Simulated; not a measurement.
# MnPbO3: a trial structure relaxed, part 3 of 4

Aim: relax MnPbO3 from this start, hexagonal perovskite (2H) type (P6_3/mmc, No. 194), and see where it ends.

DFT PBE, scalar-relativistic, plane waves, PAW.

## 4. Coarse relaxation

Input file input.yaml:

```yaml
crystal:
  lattice:
    - [5.366620853, 0.0, 0.0]
    - [-2.6833104265, 4.6476299911, 0.0]
    - [0.0, 0.0, 6.0482068681]
  atoms:
    - { symbol: Mn, position: [0.3333333333, 0.6666666667, 0.75], spin: 5.01 }
    - { symbol: Mn, position: [0.6666666667, 0.3333333333, 0.25], spin: 5.01 }
    - { symbol: Pb, position: [0.0, 0.0, 0.5] }
    - { symbol: Pb, position: [0.0, 0.0, 0.0] }
    - { symbol: O, position: [0.171943813, 0.343887626, 0.25] }
    - { symbol: O, position: [0.828056187, 0.171943813, 0.75] }
    - { symbol: O, position: [0.828056187, 0.656112374, 0.75] }
    - { symbol: O, position: [0.171943813, 0.828056187, 0.25] }
    - { symbol: O, position: [0.656112374, 0.828056187, 0.25] }
    - { symbol: O, position: [0.343887626, 0.171943813, 0.75] }
basis:
  ecutwfc: 420
kpoints:
  mp_grid: { grid: [6, 6, 4] }
hamiltonian:
  xc: pbe
scf:
  occupations: { method: gaussian, width: 0.1 }
  lower_state_search: "off"
output:
  forces: true
  stress: true
  eigenvalues: true
  populations: true
magnetization:
  spin_polarized: true
relax:
  adjacent_minimum: "off"
  f_tol: 0.04
  max_steps: 70
  cell: { stress_tol: 0.4 }
```

Launch:

```
dft run input.yaml --threads 1 --pin off --max-ram 2560MiB --backend cpu --events-out ev --progress --plain --runs-dir out
```

What it wrote:

```text
Warning: RAYON_NUM_THREADS=1 ignored (pool sized by the plan → 1); use --threads N
Engine: dft, x86_64-unknown-linux-gnu
Pseudopotentials: kind: paw
Pseudopotential: Mn, paw, valence charge 15, recommended cutoff 420 eV (normal), Mn.paw
Pseudopotential: Pb, paw, valence charge 14, recommended cutoff 420 eV (normal), Pb.paw
Pseudopotential: O, paw, valence charge 6, recommended cutoff 420 eV (normal), O.paw
Functional definition: PBE
  parameter kappa = 0.804
  parameter beta = 0.06672455060314922
  exchange = pbe_x(kappa = kappa, mu = beta*pi^2/3)
  correlation = pbe_c(beta = beta)
Crystal: 10 atoms, lattice volume = 150.855 Å³
Basis set: ecut = 420 eV, 2967 PW (Γ), exchange–correlation on 72×72×90 points (8 copies of the dense FFT grid, shifted against one another)
Bands: 63, of which v1, the nominal top of the filled ones, is band 47 counted from 1 (46 counted from 0)
Symmetry: 24 space group operations
Space group: P63/mmc (ITA 194), of the structure as read, at distance tolerance 5.3e-5 Å
Magnetic group: BNS 194.263 (UNI 1493), of the structure as read, at distance tolerance 5.3e-5 Å
k-points: 21 of 144
Non-local potential: Mn, projectors of the file, l = 0: 3, l = 1: 2, l = 2: 3, l = 3: 1
Non-local potential: Pb, projectors of the file, l = 0: 2, l = 1: 2, l = 2: 2, l = 3: 2
Non-local potential: O, projectors of the file, l = 0: 2, l = 1: 2, l = 2: 1
PAW form: soft (Blöchl's): semilocal exchange-correlation on the pseudo side does not see the compensation charge
PAW one-centre angular grid: Mn, 590 points (default); XC on 64 Gauss nodes
PAW one-centre angular grid: Pb, 590 points (default); XC on 64 Gauss nodes
PAW one-centre angular grid: O, 110 points (default); XC on 64 Gauss nodes
Initial density: superposition of atomic densities (chi_scale 0.1, normalization cell, long waves kept (reshape's long-wave potential 0.05 eV rms))
Starting moments: Σ|m| = 10.02 μB on 2 of 10 sites
Initial wavefunctions: pseudopotential atomic-orbital guess
Functional: x = pbe(κ = 0.804, μ = 0.2195149727645171), c = pbe(β = 0.06672455060314922)
SCF iter   1: F=—  HF=-35034.701844 eV  |F-HF|=—  |Δ(HF+E_count)|=         —  Δρ=4.60e-1 (↑1.11e-1 ↓4.60e-1)  dr2=5.41e2  dr2_m=5.35e1  M=0.810 μB ∫|m|=1.115 μB  β_m=0.30  ethr=3.10e-3  ⟨swp⟩=6.8  Hψ=10359  notcnv=0  defer=1
preconditioner: auto → Kerker (q_TF=auto, 2.521 Å⁻¹)  [metal: Δε(μ)=0.012 eV  Ē_g=12.458 eV  σ=0.100 eV  W_gap=0.07  n_scr=40 (ndim 8)  ℏωp=26.7 eV  f_vac=0.000  D(μ)=12.33/eV (n_scr^D=144)]
spin=Collinear: Kerker preconditioning applied to the charge; magnetization (m = ρ↑ − ρ↓) channel mixes plain (no charge-response kernel on spin).
SCF iter   2: F=—  HF=-35018.329032 eV  |F-HF|=—  |Δ(HF+E_count)|=    1.64e1  Δρ=2.23e-1 (↑2.23e-1 ↓1.38e-1)  dr2=1.94e2  dr2_m=3.93e0  M=6.003 μB ∫|m|=6.132 μB  β_m=0.30  ethr=3.10e-3  ⟨swp⟩=5.1  Hψ=7892  notcnv=0  defer=244
SCF iter   3: F=—  HF=-35002.275599 eV  |F-HF|=—  |Δ(HF+E_count)|=    1.61e1  Δρ=9.02e-2 (↑5.50e-2 ↓9.02e-2)  dr2=9.50e0  dr2_m=5.21e0  M=9.986 μB ∫|m|=9.986 μB  β_m=1.00  ethr=3.10e-3  ⟨swp⟩=4.2  Hψ=6438  notcnv=0  defer=207
SCF iter   4: F=—  HF=-35000.133621 eV  |F-HF|=—  |Δ(HF+E_count)|=    2.14e0  Δρ=1.71e-2 (↑1.40e-2 ↓1.71e-2)  dr2=1.11e0  dr2_m=2.38e-2  M=10.014 μB ∫|m|=10.016 μB  β_m=1.00  ethr=3.10e-3  ⟨swp⟩=3.0  Hψ=5152  notcnv=0  defer=266
SCF iter   5: F=—  HF=-35000.966522 eV  |F-HF|=—  |Δ(HF+E_count)|=   8.33e-1  Δρ=1.14e-2 (↑1.05e-2 ↓1.14e-2)  dr2=6.87e-1  dr2_m=3.43e-3  M=10.022 μB ∫|m|=10.030 μB  β_m=0.30  ethr=1.18e-3  ⟨swp⟩=2.3  Hψ=3292  notcnv=0  defer=266
Mixer restart at iter 5: flushing history
spin-set hold released at iteration 5 (site moments contracting): the magnetisation degrees of freedom join the quasi-Newton model from the next iteration; the mixer history was flushed
SCF iter   6: F=—  HF=-35001.453654 eV  |F-HF|=—  |Δ(HF+E_count)|=   4.87e-1  Δρ=8.34e-3 (↑7.60e-3 ↓8.34e-3)  dr2=3.50e-1  dr2_m=6.30e-3  M=10.030 μB ∫|m|=10.040 μB  β_m=0.65  ethr=7.30e-4  ⟨swp⟩=2.1  Hψ=3004  notcnv=0  defer=266
SCF iter   7: F=—  HF=-35001.959514 eV  |F-HF|=—  |Δ(HF+E_count)|=   5.06e-1  Δρ=4.42e-3 (↑3.28e-3 ↓4.42e-3)  dr2=1.19e-1  dr2_m=8.55e-4  M=10.047 μB ∫|m|=10.068 μB  β_m=0.60  ethr=3.72e-4  ⟨swp⟩=2.5  Hψ=5166  notcnv=0  defer=266
SCF iter   8: F=—  HF=-35001.944610 eV  |F-HF|=—  |Δ(HF+E_count)|=   1.49e-2  Δρ=1.46e-3 (↑1.29e-3 ↓1.46e-3)  dr2=1.83e-2  dr2_m=2.54e-4  M=10.058 μB ∫|m|=10.079 μB  β_m=0.80  ethr=1.26e-4  ⟨swp⟩=2.2  Hψ=3621  notcnv=0  defer=262
SCF iter   9: F=—  HF=-35001.950050 eV  |F-HF|=—  |Δ(HF+E_count)|=   5.44e-3  Δρ=6.21e-4 (↑5.14e-4 ↓6.21e-4)  dr2=2.47e-3  dr2_m=7.26e-5  M=10.063 μB ∫|m|=10.085 μB  β_m=0.90  ethr=1.95e-5  ⟨swp⟩=2.1  Hψ=3833  notcnv=0  defer=259
SCF iter  10: F=—  HF=-35001.950790 eV  |F-HF|=—  |Δ(HF+E_count)|=   7.41e-4  Δρ=4.37e-4 (↑4.37e-4 ↓3.61e-4)  dr2=6.39e-4  dr2_m=5.02e-5  M=10.066 μB ∫|m|=10.089 μB  β_m=0.83  ethr=2.63e-6  ⟨swp⟩=2.2  Hψ=4184  notcnv=0  defer=259
SCF iter  11: F=—  HF=-35001.950775 eV  |F-HF|=—  |Δ(HF+E_count)|=   1.53e-5  Δρ=8.33e-5 (↑8.00e-5 ↓8.33e-5)  dr2=5.34e-5  dr2_m=1.20e-6  M=10.066 μB ∫|m|=10.089 μB  β_m=0.85  ethr=6.80e-7  ⟨swp⟩=2.1  Hψ=4223  notcnv=0  defer=259
SCF iter  12: F=—  HF=-35001.950790 eV  |F-HF|=—  |Δ(HF+E_count)|=   1.49e-5  Δρ=4.44e-5 (↑4.44e-5 ↓4.33e-5)  dr2=1.52e-5  dr2_m=1.52e-7  M=10.066 μB ∫|m|=10.089 μB  β_m=0.92  ethr=5.68e-8  ⟨swp⟩=2.2  Hψ=4120  notcnv=0  defer=259
SCF iter  13: F=—  HF=-35001.950794 eV  |F-HF|=—  |Δ(HF+E_count)|=   4.56e-6  Δρ=1.35e-5 (↑1.35e-5 ↓1.30e-5)  dr2=1.47e-6  dr2_m=1.04e-8  M=10.066 μB ∫|m|=10.089 μB  β_m=0.96  ethr=1.62e-8  ⟨swp⟩=2.0  Hψ=3328  notcnv=0  defer=259
SCF iter  14: F=-35001.950795 eV  HF=-35001.950795 eV  |F-HF|=6.69e-10  |Δ(HF+E_count)|=   1.57e-7  Δρ=3.37e-6 (↑3.37e-6 ↓2.80e-6)  dr2=9.04e-8  dr2_m=8.47e-10  M=10.066 μB ∫|m|=10.089 μB  ethr=1.06e-10  ⟨swp⟩=13.1  Hψ=16279  notcnv=0
SCF 1 converged in 14 iterations: F = -35001.950795 eV  dr2 = 9.04e-8
relax step   1: F+E_penalty+E_count = -35001.95079456 eV  Δ(F+E_penalty+E_count) = +0.000e0 eV  max|allowed force component| = 1.901e-2 eV/Å  Δτ_max = 0.0000 Å  P = +0.039 GPa  Ω = 150.855 Å³  (14 SCF iters, dr2 threshold 1.00e-7 eV, accepted)
Initial density: handed on by an earlier stage of this run
Starting moments: Σ|m| = 10.02 μB on 2 of 10 sites; this step starts from the density that it was given
Initial wavefunctions: pseudopotential atomic-orbital guess (no wavefunctions were taken with the density)
iter 1 solved again at ethr=6.94e-8 eV; its pass at ethr=3.10e-3 eV (dr2=6.53e-5 eV) is discarded
SCF iter   1: F=—  HF=-35001.950800 eV  |F-HF|=—  |Δ(HF+E_count)|=         —  Δρ=3.42e-6 (↑3.42e-6 ↓2.78e-6)  dr2=8.78e-8  dr2_m=9.55e-10  M=10.066 μB ∫|m|=10.089 μB  β_m=0.30  ethr=6.94e-8  ⟨swp⟩=4.8  Hψ=19979  notcnv=0
preconditioner: auto → Kerker (q_TF=auto, 2.521 Å⁻¹)  [metal: Δε(μ)=0.027 eV  Ē_g=12.508 eV  σ=0.100 eV  W_gap=0.15  n_scr=40 (ndim 8)  ℏωp=26.7 eV  f_vac=0.034  D(μ)=1.20/eV (n_scr^D=2)]
spin=Collinear: Kerker preconditioning applied to the charge; magnetization (m = ρ↑ − ρ↓) channel mixes plain (no charge-response kernel on spin).
SCF iter   2: F=—  HF=-35001.950795 eV  |F-HF|=—  |Δ(HF+E_count)|=   5.08e-6  Δρ=2.46e-6 (↑2.46e-6 ↓2.37e-6)  dr2=6.51e-8  dr2_m=2.87e-10  M=10.066 μB ∫|m|=10.089 μB  β_m=0.65  ethr=9.34e-11  ⟨swp⟩=3.1  Hψ=5229  notcnv=0
SCF iter   3: F=—  HF=-35001.950795 eV  |F-HF|=—  |Δ(HF+E_count)|=   2.01e-8  Δρ=2.16e-6 (↑2.03e-6 ↓2.16e-6)  dr2=2.92e-8  dr2_m=7.12e-11  M=10.066 μB ∫|m|=10.089 μB  β_m=0.58  ethr=6.92e-11  ⟨swp⟩=2.0  Hψ=3623  notcnv=0
SCF iter   4: F=-35001.950795 eV  HF=-35001.950795 eV  |F-HF|=1.40e-9  |Δ(HF+E_count)|=   1.51e-9  Δρ=7.37e-7 (↑7.37e-7 ↓6.23e-7)  dr2=2.99e-9  dr2_m=2.96e-11  M=10.066 μB ∫|m|=10.089 μB  ethr=6.81e-12  ⟨swp⟩=6.2  Hψ=12025  notcnv=0
SCF 2 converged in 4 iterations: F = -35001.950795 eV  dr2 = 2.99e-9
relax step   2: F+E_penalty+E_count = -35001.95079459 eV  Δ(F+E_penalty+E_count) = -2.435e-8 eV  max|allowed force component| = 1.901e-2 eV/Å  Δτ_max = 0.0000 Å  P = +0.039 GPa  Ω = 150.855 Å³  stress off target by 1.07e-1 GPa  SCF on the basis re-selected at this cell (its energy is not comparable with the rows above)  (4 SCF iters)
basis re-selected at this cell: Δ(F+E_penalty+E_count) = -2.435e-8 eV, ΔP = -0.000 GPa vs the last step (what re-selecting the basis moved, of the pressure what is left beyond the Pulay correction that the steps carried, after the strain that the cell walked since its last selection, with what the two solves' SCF thresholds leave and, on support functions, any second-order correction that the steps lacked; it is no measure of the basis error at this ecutwfc). This SCF's stress stands 1.07e-1 GPa from its target on what of the cell is left free (relax.cell.stress_tol is 4.00e-1 GPa) and its largest allowed force component is 1.90e-2 eV/Å (relax.f_tol is 4.00e-2 eV/Å): within both
SCF converged after 4 iterations
Magnetization: 10.0663 μB (52.0331 up, 41.9669 down)
Absolute magnetization: 10.0895 μB (∫|ρ↑−ρ↓|, with the PAW one-centre terms)
Spin contamination: 0.0314 ħ² per cell (⟨S²⟩ above its minimum at these occupations)
Per-site moments (μB) at R_I (Å): [(4.545977982682585, 1.1070504812403938), (4.545977982682584, 1.1070504812403938), (0.0015027499741869861, 0.9075696756469411), (0.0015027499741870824, 0.9075696756469409), (0.06013057318304741, 0.9075696756469411), (0.06013057318304724, 0.9075696756469409), (0.06013057318304821, 0.9075696756469411), (0.06013057318304715, 0.9075696756469411), (0.06013057318304723, 0.9075696756469414), (0.06013057318304734, 0.9075696756469411)]
Free energy (F): -35001.950795 eV
Harris-Foulkes:  -35001.950795 eV  (|F-HF|=1.40e-9)
Internal energy: -35001.944774 eV  (E = F + TS)
E sigma→0 (E₀):  -35001.947784 eV
Entropy (-TS):   -0.006020 eV (-0.602 meV/atom)
Fermi energy:    8.202299 eV
--- Per-component energies (eV) ---
  E_band       = -800.916830
  E_kinetic    = 2214.683136
  E_local      = -8928.393348  (includes V_loc(G=0)·N_el)
  E_nonlocal   = 1510.145661
  E_hartree    = 3519.424911
  E_xc         = -1091.161857
  E_vxc        = -1094.914288  (∫ρ·V_xc dr)
  E_paw        = -24397.278561  (= ΣΔE_a)
  E_vpaw       = -1541.302312  (= ΣTr[D̂ρ^β])
  E_aug_tail   = 0.013949  (compensation charges beyond the density's cutoff)
  E_ewald      = -7829.378665
  E_smearing   = -0.006020  (= −TS)
  E_closure    = 0.000000  (closes the sum)
  Σ components = -35001.950795   (vs F -35001.950795, Δ=0.00e0)
--- Forces (eV/Å), atoms counted from 1 ---
  atom   1  Mn    -0.00000000     0.00000000     0.00000000
  atom   2  Mn    -0.00000000    -0.00000000     0.00000000
  atom   3  Pb     0.00000000    -0.00000000     0.00000000
  atom   4  Pb     0.00000000    -0.00000000    -0.00000000
  atom   5  O      0.00000000     0.01901132     0.00000000
  atom   6  O     -0.01646428     0.00950566     0.00000000
  atom   7  O      0.00000000    -0.01901132     0.00000000
  atom   8  O      0.01646428    -0.00950566     0.00000000
  atom   9  O     -0.01646428    -0.00950566     0.00000000
  atom  10  O      0.01646428     0.00950566     0.00000000
  max |Σ_I F_I| component: 2.78e-17 eV/Å
--- Stress (GPa, compression-positive) ---
        0.004877      -0.000000       0.000000
       -0.000000       0.004877       0.000000
        0.000000       0.000000       0.106602
  P = ⅓ Tr σ = 0.0388 GPa (0.388 kbar)
--- Band table (eV; the first three rows and the last of 42) ---
  k-point 0 ↑: bands = ["-74.2418", "-74.2417", "-43.1564", "-43.1561", "-42.8952", "-42.8952", "-42.8951", "-42.8951", "-10.6521", "-10.2085", "-10.2085", "-9.5284", "-8.6435", "-8.6435", "-8.0581", "-7.9207", "-7.9207", "-7.9201", "-7.9201", "-7.7096", "-7.7096", "-7.4316", "-5.7642", "-5.7642", "-0.0732", "0.9470", "2.9901", "4.2471", "4.2471", "4.3367", "4.3367", "4.6586", "4.6586", "4.7424", "4.7917", "4.7917", "4.8653", "5.0730", "5.0730", "5.1079", "5.1079", "5.1207", "5.1207", "5.2869", "6.8909", "6.8909", "7.0684", "7.2098", "7.4525", "7.4775", "7.4775", "8.1335", "8.1335", "9.3372", "10.1644", "10.9491", "13.1730", "13.8915", "13.8915", "14.3531", "15.9358", "15.9358", "15.9477"]
  k-point 1 ↑: bands = ["-74.2418", "-74.2417", "-43.1564", "-43.1561", "-42.8952", "-42.8952", "-42.8951", "-42.8951", "-10.5008", "-10.0758", "-10.0758", "-9.7080", "-9.1177", "-9.1177", "-7.9756", "-7.8991", "-7.8991", "-7.8048", "-7.8048", "-7.5338", "-7.3029", "-7.3029", "-5.9821", "-5.9821", "0.0890", "0.8246", "3.2366", "4.2230", "4.2230", "4.2638", "4.2638", "4.3680", "4.7090", "4.7090", "4.7178", "4.7178", "4.8320", "5.0699", "5.0748", "5.0748", "5.1044", "5.1044", "5.4697", "5.4697", "6.6328", "6.6328", "7.2444", "7.4159", "7.6116", "7.6116", "7.8931", "8.0564", "8.0564", "9.0128", "10.3555", "10.5551", "13.0829", "14.1145", "14.1145", "14.6172", "15.4279", "15.4279", "16.1393"]
  k-point 2 ↑: bands = ["-74.2417", "-74.2417", "-43.1563", "-43.1563", "-42.8952", "-42.8952", "-42.8952", "-42.8952", "-10.1184", "-10.1184", "-9.6933", "-9.6933", "-9.6933", "-9.6933", "-7.8486", "-7.8486", "-7.8486", "-7.8486", "-7.7645", "-7.7645", "-6.5572", "-6.5572", "-6.5572", "-6.5572", "0.4759", "0.4759", "3.7643", "3.7643", "4.1999", "4.1999", "4.1999", "4.1999", "4.7288", "4.7288", "4.7288", "4.7288", "4.8701", "4.8701", "5.0906", "5.0906", "5.0906", "5.0906", "6.0723", "6.0723", "6.0723", "6.0723", "7.3297", "7.3297", "7.8538", "7.8538", "7.8538", "7.8538", "8.8955", "8.8955", "9.9930", "9.9930", "14.0441", "14.0441", "14.7006", "14.7006", "14.7006", "14.7006", "16.3898"]
  k-point 20 ↓: bands = ["-69.2426", "-69.2426", "-38.2289", "-38.2289", "-37.9928", "-37.9928", "-37.9928", "-37.9928", "-9.8577", "-9.8577", "-9.7390", "-9.7390", "-9.6433", "-9.6433", "-7.8492", "-7.8492", "-7.8465", "-7.8465", "-7.6961", "-7.6961", "-6.7657", "-6.7657", "-6.5238", "-6.5238", "0.9847", "0.9847", "3.9596", "3.9596", "4.5784", "4.5784", "4.8548", "4.8548", "5.5723", "5.5723", "6.1209", "6.1209", "6.2011", "6.2011", "6.4298", "6.4298", "7.4516", "7.4516", "9.3082", "9.3082", "9.3201", "9.3201", "9.4310", "9.4310", "9.8699", "9.8699", "9.9192", "9.9192", "10.8948", "10.8948", "12.4537", "12.4537", "12.6317", "12.6317", "15.7236", "15.7236", "15.8244", "15.8244", "16.9218"]
--- Relaxed structure (1 steps of the walk, 1 accepted, 1 SCFs on fresh bases) ---
  F+E_penalty+E_count = -35001.95079459 eV   max|allowed force component| = 1.901e-2 eV/Å   (the final SCF, on the basis selected at the relaxed cell)
  cell:  # Å, volume = 150.8548 Å³
    - [5.3666208529553625, 0.0, 0.0]
    - [-2.6833104264776813, 4.647629991138657, 0.0]
    - [0.0, 0.0, 6.0482068681]
  atoms:
    - { symbol: Mn, position: [0.3333333333333333, 0.6666666666666667, 0.75] }
    - { symbol: Mn, position: [0.6666666666666667, 0.3333333333333333, 0.24999999999999997] }
    - { symbol: Pb, position: [0.0, 0.0, 0.49999999999999994] }
    - { symbol: Pb, position: [0.0, 0.0, 0.0] }
    - { symbol: O, position: [0.171943813, 0.343887626, 0.24999999999999997] }
    - { symbol: O, position: [0.828056187, 0.171943813, 0.75] }
    - { symbol: O, position: [0.828056187, 0.656112374, 0.75] }
    - { symbol: O, position: [0.171943813, 0.828056187, 0.24999999999999997] }
    - { symbol: O, position: [0.656112374, 0.828056187, 0.24999999999999997] }
    - { symbol: O, position: [0.343887626, 0.171943813, 0.75] }
--- Löwdin populations: 10 sites ---
  site symbol       q [e]    m [muB]
     0     Mn     13.6668     4.8129
     1     Mn     13.6668     4.8129
     2     Pb     12.7194     0.0001
     3     Pb     12.7194     0.0001
     4      O      6.7748     0.0681
     5      O      6.7748     0.0681
     6      O      6.7748     0.0681
     7      O      6.7748     0.0681
     8      O      6.7748     0.0681
     9      O      6.7748     0.0681
  spilling = 0.006155 (of n_electrons = 94.000000)
```

It took 52 s on 1 thread of Oxide Virtual Turin-like (Zen 5), shared host; peak memory 0.68 GiB.

The steps of the relaxation:

| step | E - E(step 1) (eV/cell) | largest force component (eV/Å) | pressure (GPa) | volume (Å³) |
| --- | --- | --- | --- | --- |
| 1 | 0.0000 | 0.0190 | 0.04 | 150.85 |
| 2 | 0.0000 | 0.0190 | 0.04 | 150.85 |

Step 1 is the start. Step 2 repeats the geometry before it on a plane-wave basis chosen anew for that cell, so its energy need not be comparable with the rows above.

|  | before | after | change |
| --- | --- | --- | --- |
| a (Å) | 5.367 | 5.367 | 0.0 % |
| b (Å) | 5.367 | 5.367 | 0.0 % |
| c (Å) | 6.048 | 6.048 | 0.0 % |
| volume (Å³/atom) | 15.09 | 15.09 | 0.0 % |
| shortest distance (Å) | 2.200 | 2.200 | 0.0 % |
| space group (0.01 Å) | P6_3/mmc | P6_3/mmc | same |

Forces and stress were held to the start's 24 operations: a distortion of lower symmetry was not tested.

Per atom:

```tsv
atom	moment in the atom's sphere (μB)	Löwdin electrons
Mn1	4.55	13.67
Mn2	4.55	13.67
Pb3	0.00	12.72
Pb4	0.00	12.72
O5	0.06	6.77
O6	0.06	6.77
O7	0.06	6.77
O8	0.06	6.77
O9	0.06	6.77
O10	0.06	6.77
```

The Löwdin counts miss 0.58 of the 94 electrons, which the atomic orbitals do not span, so they are no charges.

(Continued in part 4 of 4.)
